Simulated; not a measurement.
Debugging a single point from an input written key by key of FH₂IO₂Ti, SMILES [OH][Ti]([OH])([F])[I] (the DFT code, driven from Python).

`run_deck.py`:
```python
# -*- coding: utf-8 -*-
"""FH2IO2Ti through the session interface."""

import dft

deck = {
    "crystal": {
        "periodic": [False, False, False],
        "atoms": [
            {"symbol": "O", "position_ang": [-1.128, 0.0724, 1.2666]},
            {"symbol": "Ti", "position_ang": [0.0238, -0.026, -0.2933]},
            {"symbol": "O", "position_ang": [1.8192, -0.4042, 0.3163]},
            {"symbol": "F", "position_ang": [-0.4942, -1.4323, -1.4434]},
            {"symbol": "I", "position_ang": [0.0143, 2.3136, -1.6847]},
            {"symbol": "H", "position_ang": [-1.9606, 0.6327, 0.9123]},
            {"symbol": "H", "position_ang": [1.7867, -1.2242, 0.8805]},
        ],
    },
    "basis": {"gaussian": {"orbitals": "def2-SVP"}},
    "correlation": {"method": "mp2"},
    "method": 1,
}
session = dft.Session.from_dict(deck)
summary = session.plan(threads=1).execute().report

print("reference energy %16.6f eV" % summary["reference_energy_ev"])
print("total energy     %16.6f eV" % summary["free_energy_ev"])
print("occupied orbitals outside the frozen core (up, down):", summary["n_occupied"], " frozen:", summary["n_frozen"], " virtual:", summary["n_virtual"])
symbols = ["O", "Ti", "O", "F", "I", "H", "H"]
parts = summary["correlation"]
for name in ("random_phase", "coupled_cluster", "perturbative"):
    if name in parts:
        print(f"{name:16s} {parts[name]['energy']['hartree']:12.7f} Ha")
if "second_order" in parts:
    pair = parts["second_order"]
    print(f"MP2 same spin {pair['same_spin']['hartree']:.7f} Ha, opposite spin {pair['opposite_spin']['hartree']:.7f} Ha")
field = summary["mean_field"]
print("<S^2> =", round(abs(field["state"]["spin_squared"]), 4), " all-electron relativity setting:", field["relativity"])
print("passes:", field["passes"])
if "symmetry" in field:
    print("occupied orbitals by irrep:", field["symmetry"]["occupied"])
```

```console
$ python run_deck.py
Traceback (most recent call last):
  File "run_deck.py", line 23, in <module>
    session = dft.Session.from_dict(deck)
dft.RefusalError: method: unknown field `method`, expected one of crystal, accuracy, basis, kpoints, hamiltonian, magnetization, projection, total_charge, correlation, batch, efield, external_charges, scf, relax, neb, saddle, md, ramp, phonons, dielectric, real_time, elastic, magnetic_configurations, gw, evaluate, workflow, output, checkpoint, execution
```

Find the fault and give the corrected script.

The fault: unknown key. The change:

```diff
--- before
+++ after
@@ -20,3 +20,2 @@
     "correlation": {"method": "mp2"},
-    "method": 1,
 }
```

With that change:

```console
$ python run_deck.py
reference energy    -37965.743157 eV
total energy        -37993.712847 eV
occupied orbitals outside the frozen core (up, down): [25, 25]  frozen: 12  virtual: [72, 72]
MP2 same spin -0.3015176 Ha, opposite spin -0.7263495 Ha
<S^2> = 0.0  all-electron relativity setting: none
passes: {'evaluations': 15, 'products': 54}
occupied orbitals by irrep: [{'A': 37}, {'A': 37}]
```

Caveats:
- Total energies depend on the basis set; only differences at equal settings carry meaning.
- The geometry is a force-field or estimated start, not a minimum of this method, and the basis set is short of its limit.
- def2 sets replace the cores of elements past krypton by effective core potentials.
- Wall time of the script: 3.5 s on 1 thread of Arm Neoverse V1, with other jobs on the host, peak memory 0.27 GiB.
